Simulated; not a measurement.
# KC4: what a guessed cell relaxes into, part 4 of 4

The task: take a trial cell of KC4 to zero force and stress.

DFT PBE, scalar-relativistic, plane waves, PAW. Earlier steps stand in the parts before.

### 7 Variant: occupations.method cold, occupations.width 0.01

Input file input.yaml:

```yaml
crystal:
  lattice:
    - [3.9788951624, 0.0, 0.0]
    - [-1.9894475812, 3.4458242897, 0.0]
    - [0.0, 0.0, 8.1005201492]
  atoms:
    - { symbol: K, position: [0.3333333333, 0.6666666667, 0.0] }
    - { symbol: K, position: [0.6666666667, 0.3333333333, 0.0] }
    - { symbol: C, position: [0.5, 0.0, 0.6807722332] }
    - { symbol: C, position: [0.0, 0.5, 0.6807722332] }
    - { symbol: C, position: [0.5, 0.5, 0.6807722332] }
    - { symbol: C, position: [0.5, 0.0, 0.3192277668] }
    - { symbol: C, position: [0.0, 0.5, 0.3192277668] }
    - { symbol: C, position: [0.5, 0.5, 0.3192277668] }
    - { symbol: C, position: [0.0, 0.0, 0.4123101065] }
    - { symbol: C, position: [0.0, 0.0, 0.5876898935] }
basis:
  ecutwfc: 420
kpoints:
  mp_grid: { grid: [12, 12, 6] }
hamiltonian:
  xc: pbe
scf:
  occupations: { method: cold, width: 0.01 }
output:
  forces: true
  eigenvalues: true
  stress: true
```

Command:

```bash
dft run input.yaml --threads 1 --pin off --max-ram 2560MiB --backend cpu --events-out ev --progress --plain --runs-dir out
```

The log of the run, shortened:

```text
Warning: RAYON_NUM_THREADS=1 ignored (pool sized by the plan → 1); use --threads N
[...]
Pseudopotentials: kind: paw
Pseudopotential: K, paw, valence charge 9, recommended cutoff 420 eV (normal), K.paw
Pseudopotential: C, paw, valence charge 4, recommended cutoff 420 eV (normal), C.paw
Functional definition: PBE
[...]
Crystal: 10 atoms, lattice volume = 111.063 Å³
[...]
  atom   5  C     -0.00000000    -0.00000000    -0.00372912
  atom   6  C      0.00000000    -0.00000000     0.00372912
  atom   7  C      0.00000000     0.00000000     0.00372912
  atom   8  C      0.00000000     0.00000000     0.00372912
[...]
--- Stress (GPa, compression-positive) ---
       -0.026031       0.000000      -0.000000
       -0.000000      -0.026031      -0.000000
       -0.000000      -0.000000      -0.319753
  P = ⅓ Tr σ = -0.1239 GPa (-1.239 kbar)
--- Band table (eV; the first three rows and the last of 76) ---
[...]
```

It took 11 s on 1 thread of Intel Xeon 6975P-C (Granite Rapids), shared host; peak memory 0.51 GiB.

```csv
run,ending,energy change,pressure (GPa),gap (eV),force (eV/Å),cycles,time
step 6,converged,0,0.0,0.00,0.01,-,54 s
variant,converged,0.0 meV/atom (σ→0),-0.1,0.00,0.06,8,11 s
```

Changing the smearing moves the energy by 0.0 meV/atom (σ→0 values), and the largest force goes from 0.01 to 0.06 eV/Å.

### 8 Results

What follows sums up all 4 parts. Changes of volume or cell count from the first structure of part 1.

| quantity | value |
| --- | --- |
| symmetry at the end (tolerance 0.05 Å) | space group P6/mmm (No. 191) |
| conventional cell | a = 3.979 Å, b = 3.979 Å, c = 8.101 Å, α = 90.00°, β = 90.00°, γ = 120.00° |
| volume | 11.11 Å³/atom |
| energy over the elements | +3.45 eV/atom |
| gap on the mesh | none (metal) |

**Reading.** The space group P6/mmm (No. 191) is kept, and the volume per atom grows by 6.4 % from the first guess. With a positive formation energy it can't be a ground state. No finished test with a distortion of lower symmetry is shown, so the end may be a saddle point. Where forces pass 15 eV/Å atoms stand far too close, the PAW spheres overlap strongly and those numbers are rough. Other magnetic orders were not searched.
